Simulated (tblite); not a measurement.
# CH4F2GeS (SMILES C[S][GeH]([F])[F]): IPEA1-xTB

Aim: the vertical ionisation energy of CH4F2GeS at IPEA1-xTB, from 2 runs. 

The results are computed with tblite 0.8.0.

7 further runs of the same task are left out: 1 that didn't finish, 6 set aside as unsound or not needed.

## 1. The structure to begin with

CH4F2GeS: 9 atoms, total charge 0, spin state singlet. As SMILES, `C[S][GeH]([F])[F]`. Geometry: relaxed at PBE0-D4/def2-TZVP. This is one conformer, not always the lowest.

Bond lengths: C1–S2 1.821 Å, S2–Ge3 2.178 Å, Ge3–F4 1.729 Å, Ge3–F5 1.721 Å, C1–H6 1.090 Å, C1–H7 1.089 Å, C1–H8 1.089 Å, Ge3–H9 1.530 Å. Some angles: C1–S2–Ge3 97.8°, S2–Ge3–F4 109.4°, S2–Ge3–F5 107.1°, F4–Ge3–F5 105.8°, S2–C1–H6 111.7°, S2–C1–H7 105.8°, S2–C1–H8 111.0°, S2–Ge3–H9 118.6°, F4–Ge3–H9 106.2°, F5–Ge3–H9 109.1°.

## 2. Energy and forces at IPEA1-xTB

Contents of input.xyz:

```xyz
9

C     -1.464200    -0.340000    -0.414800
S      0.098500    -1.267600    -0.530000
Ge     1.385600     0.203600     0.430400
F      1.314200     1.691200    -0.448500
F      3.004400    -0.358200     0.268700
H     -1.743600    -0.149400     0.621300
H     -2.221700    -0.979400    -0.866500
H     -1.407000     0.592900    -0.972900
H      1.122300     0.560600     1.895200
```

Contents of run.py:

```python
# IPEA1-xTB energy and gradient with ASE
import json
import numpy as np
from ase.io import read
from tblite.ase import TBLite
from ase.units import Debye

system = read("input.xyz")
start = system.get_positions()

system.calc = TBLite(method="IPEA1-xTB", charge=0, multiplicity=1)
print(f"E: {system.get_potential_energy():.6f} eV")
print(f"Dipole: {np.linalg.norm(system.get_dipole_moment()) / Debye:.4f} D")
for a, q in zip(system, system.get_charges()):
    print(f"{a.symbol}{a.index + 1} {q:+.4f}")
print("Forces (eV/angstrom):")
for a, F in zip(system, system.get_forces()):
    print(f"{a.symbol:<2} {F[0]:11.6f} {F[1]:11.6f} {F[2]:11.6f}")
json.dump(dict(energy=system.get_potential_energy(), forces=system.get_forces().tolist(), dipole=system.get_dipole_moment().tolist(), charges=system.get_charges().tolist(),
               symbols=system.get_chemical_symbols(), start=start.tolist(), final=system.positions.tolist()), open("results.json", "w"))
```

On the command line:

```bash
$ python run.py
```

Output:

```text
------------------------------------------------------------
  cycle        total energy    energy error   density error
------------------------------------------------------------
      1     -21.45353146770  -2.1567349E+01   4.1014231E-01
      2     -21.45603439559  -2.5029279E-03   2.5997364E-01
      3     -21.10167223328   3.5436216E-01   2.4322267E-01
      4     -21.54331244691  -4.4164021E-01   1.8003833E-02
      5     -21.54449966430  -1.1872174E-03   8.1532026E-03
      6     -21.54457488438  -7.5220079E-05   3.6187356E-03
      7     -21.54460008913  -2.5204748E-05   2.3755708E-03
      8     -21.54460032581  -2.3668665E-07   2.3668051E-03
      9     -21.54463078871  -3.0462901E-05   1.8155057E-04
     10     -21.54463092769  -1.3897475E-07   4.7361126E-05
     11     -21.54463093928  -1.1593094E-08   6.5312087E-06
------------------------------------------------------------

 total:                                   0.006 sec
E: -586.259269 eV
Dipole: 5.3539 D
C1 -0.0089
S2 +0.0188
Ge3 +0.1329
F4 -0.1962
F5 -0.1951
H6 +0.0677
H7 +0.0669
H8 +0.0636
H9 +0.0503
Forces (eV/angstrom):
C    -0.848913    0.142315   -0.143673
S     0.862901    0.323463    0.230863
Ge   -0.785859   -0.493484    1.204886
F    -0.070288    0.097144   -0.078611
F     0.085717    0.036665    0.002997
H     0.136333    0.054167    0.086445
H     0.148032   -0.011687    0.008882
H     0.109573    0.060974    0.006976
H     0.362504   -0.209559   -1.318767
```

Wall time 0.62 s (1 thread of Arm Neoverse V1, shared host).

## 3. The doublet cation: the response to a field at IPEA1-xTB

Contents of script.py:

```python
"""IPEA1-xTB finite-field polarizability"""
import json
import numpy as np
from tblite.interface import Calculator
from tblite.library import ffi

symbols = ["C", "S", "Ge", "F", "F", "H", "H", "H", "H"]
numbers = np.array([6, 16, 32, 9, 9, 1, 1, 1, 1])
positions = np.array([
    [-1.464200, -0.340000, -0.414800],
    [0.098500, -1.267600, -0.530000],
    [1.385600, 0.203600, 0.430400],
    [1.314200, 1.691200, -0.448500],
    [3.004400, -0.358200, 0.268700],
    [-1.743600, -0.149400, 0.621300],
    [-2.221700, -0.979400, -0.866500],
    [-1.407000, 0.592900, -0.972900],
    [1.122300, 0.560600, 1.895200],
]) / 0.529177210903

def dipole(field):
    calc = Calculator("IPEA1-xTB", numbers, positions, charge=1, uhf=1)
    calc.set("verbosity", 0)
    calc.set("accuracy", 0.01)
    calc.add("electric-field", ffi.new("double[3]", list(field)))
    return calc.singlepoint()

F = 0.002  # field step, atomic units
sp = dipole([0.0, 0.0, 0.0])
alpha = np.array([(dipole(F * v).get('dipole') - dipole(-F * v).get('dipole')) / (2 * F) for v in np.eye(3)])
print(f"E = {sp.get('energy'):.8f} Eh")
print("polarizability tensor (bohr^3)")
for row in alpha:
    print("".join(f"{v:12.4f}" for v in row))
w = np.linalg.eigvalsh((alpha + alpha.T) / 2)
print("principal values", np.round(w, 3), " isotropic %.3f" % w.mean())
out = {k: np.asarray(sp.get(k)).tolist() for k in ("energy", "gradient", "charges", "dipole", "orbital-energies", "orbital-occupations")}
out.update(symbols=symbols, positions=(positions * 0.529177210903).tolist(), alpha=alpha.tolist())
json.dump(out, open("results.json", "w"))
```

On the command line:

```bash
$ python script.py
```

Output:

```text
E = -20.97910987 Eh
polarizability tensor (bohr^3)
    116.5187     20.1337     29.8440
     20.2160     77.4707     19.3509
     29.8609     19.3065     88.8501
principal values [ 62.874  73.441 146.525]  isotropic 94.280
```

Run time: 0.2 s. Hardware: 1 thread of Arm Neoverse V1, shared host.

## 4. Results

Level: IPEA1-xTB.

| quantity | value |
| --- | --- |
| singlet CH4F2GeS: total energy | -21.54463 Eh |
| singlet CH4F2GeS: dipole moment | 5.35 D |
| singlet CH4F2GeS: largest force on an atom | 1.521 eV/Å |
| doublet cation: total energy | -20.97911 Eh |
| doublet cation: HOMO energy (as the program lists it) | -18.15 eV |
| doublet cation: LUMO energy (as the program lists it) | -12.66 eV |
| doublet cation: largest force on an atom | 1.702 eV/Å |
| doublet cation: mean static polarisability | 94.3 bohr³ |
| vertical ionisation energy (to the doublet cation) | 15.389 eV |

**Reading.** Removing an electron at fixed nuclei costs 15.39 eV (355 kcal/mol). The largest force (singlet CH4F2GeS) is 1.52 eV/Å: the shape isn't a stationary point for this species at this level. xTB total energies overstate such differences by several eV unless an empirical shift is taken off; none is applied here. Mulliken charges (doublet cation) run from -0.11 on F5 to +0.34 on S2.
